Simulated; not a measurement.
# Ga4Sb3As: properties of a relaxed candidate, part 2 of 3

The task, for Ga4Sb3As: compute bands, density of states and charges, tighten the relaxation and compute its phonons.

DFT PBE, scalar-relativistic, plane waves, PAW.

## 3. Tight relaxation for the response runs, on the response runs' mesh and smearing

input.yaml reads:

```yaml
crystal:
  lattice:
    - [4.3138581058, 0.0, 0.0]
    - [0.0, 8.6289020512, 0.0]
    - [0.0, 0.0, 6.0926323212]
  atoms:
    - { symbol: Ga, position: [0.0, 0.763555354, 0.0085448274] }
    - { symbol: Ga, position: [0.5, 0.5, 0.5079637039] }
    - { symbol: Ga, position: [0.0, 0.236444646, 0.0085448274] }
    - { symbol: Ga, position: [0.5, 0.0, 0.4759492068] }
    - { symbol: Sb, position: [0.5, 0.757289194, 0.74983581] }
    - { symbol: Sb, position: [0.0, 0.5, 0.2498650565] }
    - { symbol: Sb, position: [0.5, 0.242710806, 0.74983581] }
    - { symbol: As, position: [0.0, 0.0, 0.249460758] }
basis:
  ecutwfc: 420
kpoints:
  mp_grid: { grid: [10, 6, 6] }
hamiltonian:
  xc: pbe
scf:
  occupations: { method: fermi_dirac, width: 0.15 }
output:
  forces: true
  stress: true
  eigenvalues: true
relax:
  adjacent_minimum: "off"
  f_tol: 0.001
  max_steps: 60
  cell: { stress_tol: 0.01 }
```

Started as:

```
$ dft run input.yaml --threads 1 --pin off --max-ram 2560MiB --backend cpu --events-out ev --progress --plain --runs-dir out
```

Output:

```text
Warning: RAYON_NUM_THREADS=1 ignored (pool sized by the plan → 1); use --threads N
band count auto-derived: 70 (N_el = 112.0; filled up to band 56; 68 by the electrons, moments and atoms)
Engine: dft, x86_64-unknown-linux-gnu
Pseudopotentials: kind: paw
Pseudopotential: Ga, paw, valence charge 13, recommended cutoff 420 eV (normal), Ga.paw
Pseudopotential: Sb, paw, valence charge 15, recommended cutoff 420 eV (normal), Sb.paw
Pseudopotential: As, paw, valence charge 15, recommended cutoff 420 eV (normal), As.paw
Functional definition: PBE
  parameter kappa = 0.804
  parameter beta = 0.06672455060314922
  exchange = pbe_x(kappa = kappa, mu = beta*pi^2/3)
  correlation = pbe_c(beta = beta)
Crystal: 8 atoms, lattice volume = 226.791 Å³
Basis set: ecut = 420 eV, 4407 PW (Γ), exchange–correlation on 60×120×90 points (8 copies of the dense FFT grid, shifted against one another)
Bands: 70, of which v1, the nominal top of the filled ones, is band 56 counted from 1 (55 counted from 0)
Symmetry: 4 space group operations
Space group: Pmm2 (ITA 25), of the structure as read, at distance tolerance 6.1e-5 Å
k-points: 96 of 360 (time reversal used)
Non-local potential: Ga, projectors of the file, l = 0: 2, l = 1: 2, l = 2: 3, l = 3: 1
Non-local potential: Sb, projectors of the file, l = 0: 2, l = 1: 2, l = 2: 2, l = 3: 2
Non-local potential: As, projectors of the file, l = 0: 2, l = 1: 2, l = 2: 3, l = 3: 1
PAW form: soft (Blöchl's): semilocal exchange-correlation on the pseudo side does not see the compensation charge
PAW one-centre angular grid: Ga, 590 points (default); XC on 64 Gauss nodes
PAW one-centre angular grid: Sb, 590 points (default); XC on 64 Gauss nodes
PAW one-centre angular grid: As, 590 points (default); XC on 64 Gauss nodes
Initial density: superposition of atomic densities (neutral atoms: chi_scale 0, normalization atom), corrected by the library's trained network
Initial wavefunctions: pseudopotential atomic-orbital guess
Functional: x = pbe(κ = 0.804, μ = 0.2195149727645171), c = pbe(β = 0.06672455060314922)
SCF iter   1: F=—  HF=-39443.268048 eV  |F-HF|=—  |Δ(HF+E_count)|=         —  Δρ=1.63e-3  dr2=1.22e-2  ethr=1.77e-3  ⟨swp⟩=6.9  Hψ=25635  notcnv=0
preconditioner: auto → Kerker (q_TF=auto, 2.426 Å⁻¹)  [metal: Δε(μ)=0.040 eV  Ē_g=14.199 eV  σ=0.150 eV  W_gap=0.07  n_scr=56 (ndim 8)  ℏωp=20.9 eV  f_vac=0.101  D(μ)=0.30/eV (n_scr^D=0)]
SCF iter   2: F=—  HF=-39443.261613 eV  |F-HF|=—  |Δ(HF+E_count)|=   6.44e-3  Δρ=1.15e-3  dr2=6.15e-3  ethr=1.09e-5  ⟨swp⟩=2.7  Hψ=13159  notcnv=0
SCF iter   3: F=—  HF=-39443.260965 eV  |F-HF|=—  |Δ(HF+E_count)|=   6.48e-4  Δρ=6.45e-4  dr2=1.91e-3  ethr=5.49e-6  ⟨swp⟩=2.0  Hψ=9532  notcnv=0
SCF iter   4: F=—  HF=-39443.260601 eV  |F-HF|=—  |Δ(HF+E_count)|=   3.64e-4  Δρ=3.48e-4  dr2=3.41e-4  ethr=1.71e-6  ⟨swp⟩=2.0  Hψ=10088  notcnv=0
SCF iter   5: F=—  HF=-39443.260660 eV  |F-HF|=—  |Δ(HF+E_count)|=   5.90e-5  Δρ=1.58e-4  dr2=1.29e-4  ethr=3.05e-7  ⟨swp⟩=3.0  Hψ=12386  notcnv=0
SCF iter   6: F=—  HF=-39443.260743 eV  |F-HF|=—  |Δ(HF+E_count)|=   8.22e-5  Δρ=5.94e-5  dr2=1.63e-5  ethr=1.15e-7  ⟨swp⟩=2.0  Hψ=10172  notcnv=0
SCF iter   7: F=—  HF=-39443.260714 eV  |F-HF|=—  |Δ(HF+E_count)|=   2.82e-5  Δρ=2.05e-5  dr2=2.06e-6  ethr=1.46e-8  ⟨swp⟩=2.0  Hψ=10225  notcnv=0
SCF iter   8: F=—  HF=-39443.260716 eV  |F-HF|=—  |Δ(HF+E_count)|=   1.55e-6  Δρ=1.05e-5  dr2=6.89e-7  ethr=1.84e-9  ⟨swp⟩=2.0  Hψ=12154  notcnv=0
SCF iter   9: F=—  HF=-39443.260716 eV  |F-HF|=—  |Δ(HF+E_count)|=   1.19e-7  Δρ=6.11e-6  dr2=2.76e-7  ethr=6.15e-10  ⟨swp⟩=2.0  Hψ=11952  notcnv=0
SCF iter  10: F=-39443.260716 eV  HF=-39443.260716 eV  |F-HF|=5.76e-8  |Δ(HF+E_count)|=   8.79e-8  Δρ=3.12e-6  dr2=6.03e-8  ethr=8.93e-11  ⟨swp⟩=5.9  Hψ=27763  notcnv=0
SCF 1 converged in 10 iterations: F = -39443.260716 eV  dr2 = 6.03e-8
relax step   1: F+E_penalty+E_count = -39443.26071579 eV  Δ(F+E_penalty+E_count) = +0.000e0 eV  max|allowed force component| = 1.555e-2 eV/Å  Δτ_max = 0.0000 Å  P = +0.038 GPa  Ω = 226.791 Å³  (10 SCF iters, dr2 threshold 1.00e-7 eV, accepted)
Crystal: 8 atoms, lattice volume = 227.072 Å³
Basis set: ecut = 420 eV, 4431 PW (Γ), exchange–correlation on 60×120×90 points (8 copies of the dense FFT grid, shifted against one another)
Initial density: handed on by an earlier stage of this run
Initial wavefunctions: those handed on with the density
iter 1 solved again at ethr=2.49e-8 eV; its pass at ethr=3.10e-3 eV (dr2=2.79e-5 eV) is discarded
SCF iter   1: F=—  HF=-39443.260716 eV  |F-HF|=—  |Δ(HF+E_count)|=         —  Δρ=1.67e-4  dr2=2.34e-5  ethr=2.49e-8  ⟨swp⟩=2.9  Hψ=28607  notcnv=0
preconditioner: auto → Kerker (q_TF=auto, 2.425 Å⁻¹)  [metal: Δε(μ)=0.048 eV  Ē_g=14.181 eV  σ=0.150 eV  W_gap=0.08  n_scr=56 (ndim 8)  ℏωp=20.9 eV  f_vac=0.093  D(μ)=0.31/eV (n_scr^D=0)]
SCF iter   2: F=—  HF=-39443.260705 eV  |F-HF|=—  |Δ(HF+E_count)|=   1.09e-5  Δρ=8.87e-5  dr2=9.12e-6  ethr=2.09e-8  ⟨swp⟩=2.0  Hψ=7028  notcnv=0
SCF iter   3: F=—  HF=-39443.260678 eV  |F-HF|=—  |Δ(HF+E_count)|=   2.73e-5  Δρ=1.49e-5  dr2=1.30e-6  ethr=8.15e-9  ⟨swp⟩=2.6  Hψ=9999  notcnv=0
SCF iter   4: F=—  HF=-39443.260678 eV  |F-HF|=—  |Δ(HF+E_count)|=   1.44e-7  Δρ=9.87e-6  dr2=4.93e-7  ethr=1.16e-9  ⟨swp⟩=2.0  Hψ=11958  notcnv=0
SCF iter   5: F=—  HF=-39443.260678 eV  |F-HF|=—  |Δ(HF+E_count)|=   9.65e-8  Δρ=3.93e-6  dr2=1.38e-7  ethr=4.40e-10  ⟨swp⟩=2.0  Hψ=12065  notcnv=0
SCF iter   6: F=—  HF=-39443.260678 eV  |F-HF|=—  |Δ(HF+E_count)|=   5.28e-8  Δρ=1.98e-6  dr2=2.08e-8  ethr=1.23e-10  ⟨swp⟩=2.0  Hψ=12122  notcnv=0
SCF iter   7: F=-39443.260678 eV  HF=-39443.260678 eV  |F-HF|=1.63e-9  |Δ(HF+E_count)|=   5.36e-9  Δρ=9.09e-7  dr2=7.36e-9  ethr=1.35e-11  ⟨swp⟩=4.0  Hψ=23296  notcnv=0
SCF 2 converged in 7 iterations: F = -39443.260678 eV  dr2 = 7.36e-9
relax step   2: F+E_penalty+E_count = -39443.26067771 eV  Δ(F+E_penalty+E_count) = +3.808e-5 eV  max|allowed force component| = 1.137e-2 eV/Å  Δτ_max = 0.0038 Å  P = -0.024 GPa  Ω = 227.072 Å³  energy of the carried Pulay correction = -5.822e-5 eV  (7 SCF iters, dr2 threshold 1.51e-8 eV, accepted)
Crystal: 8 atoms, lattice volume = 226.965 Å³
iter 1 solved again at ethr=3.93e-9 eV; its pass at ethr=3.10e-3 eV (dr2=4.40e-6 eV) is discarded
SCF iter   1: F=—  HF=-39443.260733 eV  |F-HF|=—  |Δ(HF+E_count)|=         —  Δρ=6.97e-5  dr2=3.75e-6  ethr=3.93e-9  ⟨swp⟩=3.0  Hψ=28860  notcnv=0
preconditioner: auto → Kerker (q_TF=auto, 2.425 Å⁻¹)  [metal: Δε(μ)=0.046 eV  Ē_g=14.183 eV  σ=0.150 eV  W_gap=0.08  n_scr=56 (ndim 8)  ℏωp=20.9 eV  f_vac=0.092  D(μ)=0.31/eV (n_scr^D=0)]
SCF iter   2: F=—  HF=-39443.260721 eV  |F-HF|=—  |Δ(HF+E_count)|=   1.18e-5  Δρ=3.71e-5  dr2=1.43e-6  ethr=3.35e-9  ⟨swp⟩=2.0  Hψ=7002  notcnv=0
SCF iter   3: F=—  HF=-39443.260721 eV  |F-HF|=—  |Δ(HF+E_count)|=   1.66e-8  Δρ=5.65e-6  dr2=1.71e-7  ethr=1.28e-9  ⟨swp⟩=2.4  Hψ=9571  notcnv=0
SCF iter   4: F=—  HF=-39443.260721 eV  |F-HF|=—  |Δ(HF+E_count)|=   3.37e-8  Δρ=2.63e-6  dr2=3.80e-8  ethr=1.52e-10  ⟨swp⟩=2.0  Hψ=12084  notcnv=0
SCF iter   5: F=—  HF=-39443.260721 eV  |F-HF|=—  |Δ(HF+E_count)|=   5.87e-9  Δρ=1.45e-6  dr2=1.28e-8  ethr=3.39e-11  ⟨swp⟩=2.0  Hψ=12047  notcnv=0
SCF iter   6: F=-39443.260721 eV  HF=-39443.260721 eV  |F-HF|=1.52e-9  |Δ(HF+E_count)|=   6.89e-9  Δρ=6.99e-7  dr2=1.89e-9  ethr=7.21e-12  ⟨swp⟩=4.2  Hψ=21370  notcnv=0
SCF 3 converged in 6 iterations: F = -39443.260721 eV  dr2 = 1.89e-9
relax step   3: F+E_penalty+E_count = -39443.26072098 eV  Δ(F+E_penalty+E_count) = -4.326e-5 eV  max|allowed force component| = 6.195e-4 eV/Å  Δτ_max = 0.0015 Å  P = -0.000 GPa  Ω = 226.965 Å³  energy of the carried Pulay correction = -3.615e-5 eV  (6 SCF iters, dr2 threshold 8.08e-9 eV, accepted)
Initial wavefunctions: pseudopotential atomic-orbital guess (no wavefunctions were taken with the density)
iter 1 solved again at ethr=5.01e-7 eV; its pass at ethr=3.10e-3 eV (dr2=5.61e-4 eV) is discarded
SCF iter   1: F=—  HF=-39443.260703 eV  |F-HF|=—  |Δ(HF+E_count)|=         —  Δρ=3.55e-5  dr2=7.62e-8  ethr=5.01e-7  ⟨swp⟩=3.1  Hψ=41575  notcnv=0
eigensolver tolerance schedule: the retry pair's looser diagonalisation over-reported the residual by 7361.66 of it (diagonalisation noise at an unbounded share of the residual, at the tolerance the schedule requests for it); recorded, not acted on — ethr = c·dr2/N_el stays at c = 1.0e-1
preconditioner: auto → Kerker (q_TF=auto, 2.425 Å⁻¹)  [metal: Δε(μ)=0.045 eV  Ē_g=14.183 eV  σ=0.150 eV  W_gap=0.08  n_scr=56 (ndim 8)  ℏωp=20.9 eV  f_vac=0.093  D(μ)=0.31/eV (n_scr^D=0)]
SCF iter   2: F=—  HF=-39443.260738 eV  |F-HF|=—  |Δ(HF+E_count)|=   3.54e-5  Δρ=1.80e-5  dr2=2.15e-8  ethr=6.81e-11  ⟨swp⟩=3.0  Hψ=14287  notcnv=0
SCF iter   3: F=—  HF=-39443.260758 eV  |F-HF|=—  |Δ(HF+E_count)|=   1.97e-5  Δρ=7.09e-6  dr2=3.67e-9  ethr=1.92e-11  ⟨swp⟩=2.0  Hψ=10059  notcnv=0
SCF iter   4: F=—  HF=-39443.260762 eV  |F-HF|=—  |Δ(HF+E_count)|=   3.62e-6  Δρ=4.98e-7  dr2=5.56e-10  ethr=3.28e-12  ⟨swp⟩=2.0  Hψ=10261  notcnv=0
SCF iter   5: F=—  HF=-39443.260762 eV  |F-HF|=—  |Δ(HF+E_count)|=   5.92e-9  Δρ=1.79e-7  dr2=2.68e-10  ethr=1.00e-12  ⟨swp⟩=2.0  Hψ=8657  notcnv=0
SCF iter   6: F=—  HF=-39443.260762 eV  |F-HF|=—  |Δ(HF+E_count)|=  9.97e-10  Δρ=9.66e-8  dr2=8.25e-11  ethr=1.00e-12  ⟨swp⟩=1.0  Hψ=6721  notcnv=0
SCF iter   7: F=—  HF=-39443.260762 eV  |F-HF|=—  |Δ(HF+E_count)|=  7.28e-12  Δρ=5.18e-8  dr2=1.07e-11  ethr=1.00e-12  ⟨swp⟩=1.0  Hψ=6720  notcnv=0
SCF iter   8: F=-39443.260762 eV  HF=-39443.260762 eV  |F-HF|=1.46e-11  |Δ(HF+E_count)|=    0.00e0  Δρ=2.20e-8  dr2=1.46e-12  ethr=1.00e-12  ⟨swp⟩=6.2  Hψ=27760  notcnv=0
SCF 4 converged in 8 iterations: F = -39443.260762 eV  dr2 = 1.46e-12
relax step   4: F+E_penalty+E_count = -39443.26076169 eV  Δ(F+E_penalty+E_count) = -4.072e-5 eV  max|allowed force component| = 6.223e-4 eV/Å  Δτ_max = 0.0000 Å  P = -0.000 GPa  Ω = 226.965 Å³  stress off target by 9.98e-4 GPa  SCF on the basis re-selected at this cell (its energy is not comparable with the rows above)  (8 SCF iters)
basis re-selected at this cell: Δ(F+E_penalty+E_count) = -4.072e-5 eV, ΔP = -0.000 GPa vs the last step (what re-selecting the basis moved, of the pressure what is left beyond the Pulay correction that the steps carried, after the strain that the cell walked since its last selection, with what the two solves' SCF thresholds leave and, on support functions, any second-order correction that the steps lacked; it is no measure of the basis error at this ecutwfc). This SCF's stress stands 9.98e-4 GPa from its target on what of the cell is left free (relax.cell.stress_tol is 1.00e-2 GPa) and its largest allowed force component is 6.22e-4 eV/Å (relax.f_tol is 1.00e-3 eV/Å): within both
SCF converged after 8 iterations
Free energy (F): -39443.260762 eV
Harris-Foulkes:  -39443.260762 eV  (|F-HF|=1.46e-11)
Internal energy: -39443.231324 eV  (E = F + TS)
E sigma→0 (E₀):  -39443.246043 eV
Entropy (-TS):   -0.029437 eV (-3.680 meV/atom)
Fermi energy:    7.440715 eV
--- Per-component energies (eV) ---
  E_band       = -1153.578164
  E_kinetic    = 1183.880363
  E_local      = -15984.037574  (includes V_loc(G=0)·N_el)
  E_nonlocal   = 2115.107811
  E_hartree    = 7513.789268
  E_xc         = -768.288075
  E_vxc        = -596.406198  (∫ρ·V_xc dr)
  E_paw        = -23518.257675  (= ΣΔE_a)
  E_vpaw       = -2899.700654  (= ΣTr[D̂ρ^β])
  E_aug_tail   = -0.000463  (compensation charges beyond the density's cutoff)
  E_ewald      = -9985.424980
  E_smearing   = -0.029437  (= −TS)
  E_closure    = -0.000000  (closes the sum)
  Σ components = -39443.260762   (vs F -39443.260762, Δ=0.00e0)
--- Forces (eV/Å), atoms counted from 1 ---
  atom   1  Ga     0.00000000    -0.00062228    -0.00004190
  atom   2  Ga     0.00000000     0.00000000    -0.00029108
  atom   3  Ga     0.00000000     0.00062228    -0.00004190
  atom   4  Ga     0.00000000     0.00000000    -0.00034379
  atom   5  Sb     0.00000000    -0.00010400     0.00024704
  atom   6  Sb     0.00000000     0.00000000    -0.00038068
  atom   7  Sb     0.00000000     0.00010400     0.00024704
  atom   8  As     0.00000000     0.00000000     0.00060523
  max |Σ_I F_I| component: 3.04e-8 eV/Å
--- Stress (GPa, compression-positive) ---
       -0.000998       0.000000       0.000000
        0.000000       0.000542       0.000000
        0.000000       0.000000      -0.000150
  P = ⅓ Tr σ = -0.0002 GPa (-0.002 kbar)
--- Band table (eV; the first three rows and the last of 96) ---
  k-point 0: bands = ["-28.2326", "-28.2273", "-28.2248", "-28.2235", "-28.2169", "-21.3925", "-21.3890", "-21.3877", "-21.3745", "-21.3744", "-21.3739", "-21.3730", "-21.3719", "-21.3713", "-21.3711", "-21.3694", "-21.3583", "-21.3567", "-21.3544", "-21.3532", "-7.7522", "-7.7269", "-7.7074", "-7.6808", "-7.6727", "-7.6676", "-7.6675", "-7.6528", "-7.6400", "-7.6397", "-7.6390", "-7.6117", "-7.6070", "-7.6056", "-7.6021", "-7.5933", "-7.5804", "-7.5709", "-7.5433", "-7.5422", "-4.4565", "-3.1025", "-2.5197", "-1.8138", "0.6342", "1.7751", "1.8246", "4.1695", "4.1999", "4.6831", "4.7812", "5.9004", "6.2857", "6.9100", "7.1900", "7.2261", "7.2935", "8.2778", "8.5878", "9.2032", "9.5088", "10.2289", "10.2342", "10.2566", "11.8443", "11.9904", "11.9940", "12.0200", "12.4147", "12.4341"]
  k-point 1: bands = ["-28.2326", "-28.2273", "-28.2248", "-28.2235", "-28.2169", "-21.3925", "-21.3890", "-21.3877", "-21.3747", "-21.3746", "-21.3738", "-21.3730", "-21.3720", "-21.3711", "-21.3711", "-21.3694", "-21.3583", "-21.3567", "-21.3544", "-21.3532", "-7.7512", "-7.7270", "-7.7071", "-7.6816", "-7.6744", "-7.6681", "-7.6661", "-7.6525", "-7.6402", "-7.6393", "-7.6391", "-7.6115", "-7.6071", "-7.6055", "-7.6020", "-7.5942", "-7.5810", "-7.5710", "-7.5432", "-7.5421", "-4.3863", "-3.0945", "-2.4905", "-2.0834", "1.0530", "1.5563", "1.5638", "4.5880", "4.6080", "4.7732", "4.9014", "5.7205", "5.9106", "6.3053", "6.9175", "6.9910", "8.0855", "8.4306", "8.7386", "9.0912", "9.2539", "9.9830", "10.6665", "10.6801", "11.2772", "11.3379", "11.7098", "11.7420", "13.3393", "13.4810"]
  k-point 2: bands = ["-28.2326", "-28.2273", "-28.2248", "-28.2235", "-28.2169", "-21.3925", "-21.3889", "-21.3876", "-21.3749", "-21.3749", "-21.3736", "-21.3730", "-21.3721", "-21.3713", "-21.3707", "-21.3694", "-21.3583", "-21.3566", "-21.3543", "-21.3533", "-7.7489", "-7.7272", "-7.7065", "-7.6842", "-7.6757", "-7.6692", "-7.6646", "-7.6519", "-7.6407", "-7.6393", "-7.6384", "-7.6113", "-7.6074", "-7.6053", "-7.6020", "-7.5961", "-7.5820", "-7.5710", "-7.5431", "-7.5420", "-4.2081", "-3.1127", "-2.5133", "-2.4286", "1.1645", "1.1939", "2.0063", "4.4163", "5.0181", "5.1098", "5.4826", "5.5601", "5.9150", "6.3228", "6.3458", "6.4423", "7.9693", "8.3992", "8.4676", "9.0441", "9.3837", "9.9169", "11.1150", "11.1734", "11.2941", "11.3592", "11.6531", "11.6569", "13.8101", "13.9633"]
  k-point 95: bands = ["-28.2321", "-28.2275", "-28.2249", "-28.2235", "-28.2169", "-21.3896", "-21.3890", "-21.3889", "-21.3762", "-21.3735", "-21.3728", "-21.3728", "-21.3722", "-21.3714", "-21.3685", "-21.3669", "-21.3561", "-21.3558", "-21.3550", "-21.3547", "-7.7599", "-7.7277", "-7.7051", "-7.6795", "-7.6752", "-7.6621", "-7.6618", "-7.6564", "-7.6559", "-7.6361", "-7.6302", "-7.6125", "-7.6089", "-7.6066", "-7.6062", "-7.5893", "-7.5781", "-7.5755", "-7.5466", "-7.5390", "-3.4977", "-2.0866", "-2.0117", "-1.9976", "0.9248", "0.9916", "1.1284", "1.1587", "4.0620", "4.2388", "4.3387", "4.4144", "5.3183", "5.4065", "5.5025", "5.5730", "9.4198", "9.4212", "9.5593", "9.7672", "10.6211", "10.8070", "10.8832", "11.1457", "12.5081", "12.5359", "12.6844", "13.0744", "13.5232", "13.7141"]
--- Relaxed structure (3 steps of the walk, 3 accepted, 1 SCFs on fresh bases) ---
  F+E_penalty+E_count = -39443.26076169 eV   max|allowed force component| = 6.223e-4 eV/Å   (the final SCF, on the basis selected at the relaxed cell)
  cell:  # Å, volume = 226.9654 Å³
    - [4.3152401804327365, -1.1327132770923108e-19, -1.737031674891714e-33]
    - [-2.2657379265632395e-19, 8.630219112607739, 0.0]
    - [-2.453278495916315e-33, 0.0, 6.094427615704172]
  atoms:
    - { symbol: Ga, position: [-1.067262486538462e-21, 0.7635649657247863, 0.008593780607093258] }
    - { symbol: Ga, position: [0.5, 0.49999999999999994, 0.5081443259977576] }
    - { symbol: Ga, position: [1.0672624865387215e-21, 0.23643503427521356, 0.008593780607093258] }
    - { symbol: Ga, position: [0.5, 1.023150282955719e-34, 0.475580379652374] }
    - { symbol: Sb, position: [0.5, 0.7573818311719143, 0.7498472020893138] }
    - { symbol: Sb, position: [-1.7389461165047466e-34, 0.49999999999999994, 0.24991123504569257] }
    - { symbol: Sb, position: [0.5, 0.2426181688280856, 0.7498472020893138] }
    - { symbol: As, position: [1.1196175372956367e-34, 3.1735574507938395e-35, 0.24948209391136203] }
```

Wall time 5.4 min (1 thread of Intel Xeon Platinum 8488C (Sapphire Rapids), shared host); peak memory 1.3 GiB.

Step by step:

| step | E - E(step 1) (eV/cell) | largest force component (eV/Å) | pressure (GPa) | volume (Å³) |
| --- | --- | --- | --- | --- |
| 1 | 0.0000 | 0.0155 | 0.04 | 226.79 |
| 2 | 0.0000 | 0.0114 | -0.02 | 227.07 |
| 3 | 0.0000 | 0.0006 | 0.00 | 226.97 |
| 4 | 0.0000 | 0.0006 | 0.00 | 226.97 |

Step 1 is the start. Step 4 repeats the geometry before it on a plane-wave basis chosen anew for that cell, so its energy need not be comparable with the rows above.

|  | before | after | change |
| --- | --- | --- | --- |
| a (Å) | 4.314 | 4.315 | 0.0 % |
| b (Å) | 8.629 | 8.630 | 0.0 % |
| c (Å) | 6.093 | 6.094 | 0.0 % |
| volume (Å³/atom) | 28.35 | 28.37 | +0.1 % |
| shortest distance (Å) | 2.513 | 2.514 | 0.0 % |
| space group (0.01 Å) | Pmm2 | Pmm2 | same |

Forces and stress were held to the start's 4 operations: a distortion of lower symmetry was not tested.

(Part 2 of 3 ends here.)
